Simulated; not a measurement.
# AsF− (doublet): trial inputs and their diagnosis

2 inputs are run for AsF− (doublet) as typed; the log has to tell whether the result can be used and what must change.

Method: the settings change from run to run; program: unnamed code, Gaussian basis.

17 further runs of the same task are left out: 6 that didn't finish, 11 set aside as unsound or not needed. Runs told in other sessions of the task aren't counted.

### Step 1. What is computed

The geometry is a PBE0/def2-TZVPD stationary point (not a proven minimum) of the parent state, kept for this charge and spin. No spin-orbit coupling is included. The filled d shell of As may be among the frozen orbitals whatever the setting's name suggests.

2 atoms, charge -1, spin multiplicity 2.

Atoms are counted from 1 here; the program's logs count them from 0.

No contacts short enough for the rule that draws bonds.

### Step 2. Attempt 1

The input, in.yaml:

```yaml
crystal:
  periodic: [false, false, false]
  atoms:
    - {symbol: F, position_ang: [0.000000, 0.000000, 0.000000]}
    - {symbol: As, position_ang: [0.000000, 0.000000, 2.227400]}
basis:
  gaussian: {orbitals: "6-31G*"}
total_charge: -1
magnetization: {spin_polarized: true, initial_magnetization: 2}
hamiltonian: {xc: hf}
output: {forces: true, orbitals: {seedname: orbitals}}
```

The run is started by

```
> dft run in.yaml --threads 1 --pin off --events-out ev --progress --plain --max-ram 2393MiB
```

Output:

```text
Error: a molecule whose nuclei and cores have a total charge of 42 cannot have a net charge of -1 together with 2 unpaired electrons
```

Wall time 0.03 s (1 thread of Arm Neoverse V2, shared host).

What is wrong: The run was refused. The number of unpaired electrons doesn't fit the electron count. Cure: make charge and initial_magnetization agree.

### Step 3. Attempt 2

The input, in.yaml:

```yaml
crystal:
  periodic: [false, false, false]
  atoms:
    - {symbol: F, position_ang: [0.000000, 0.000000, 0.000000]}
    - {symbol: As, position_ang: [0.000000, 0.000000, 2.227400]}
basis:
  gaussian: {orbitals: cc-pVDZ}
total_charge: -1
magnetization: {spin_polarized: false, initial_magnetization: 1}
hamiltonian: {xc: r2scan}
correlation: {method: fic_mrcisd_q, electrons: outside_noble_gas, active_space: {window: {electrons: 3, orbitals: 3}}}
scf: {lower_state_search: off}
```

Same command.

Output:

```text
Error: invalid value for `correlation.active_space`: it starts from restricted Hartree–Fock orbitals; set hamiltonian.xc: hf without magnetization.spin_polarized
```

Run time: 0.03 s. Hardware: 1 thread of Arm Neoverse V2, shared host.

**Diagnosis.** The run was refused. An active space is asked on a functional's orbitals. Fix: start from Hartree-Fock.

### Step 4. Summary

```
attempt                  level    ended                                                            cause    time
      1        HF (UHF)/6-31G*  refused  the number of unpaired electrons doesn't fit the electron count  0.03 s
      2  MRCISD+Q(3,3)/cc-pVDZ  refused              an active space is asked on a functional's orbitals  0.03 s
```

2 refused.
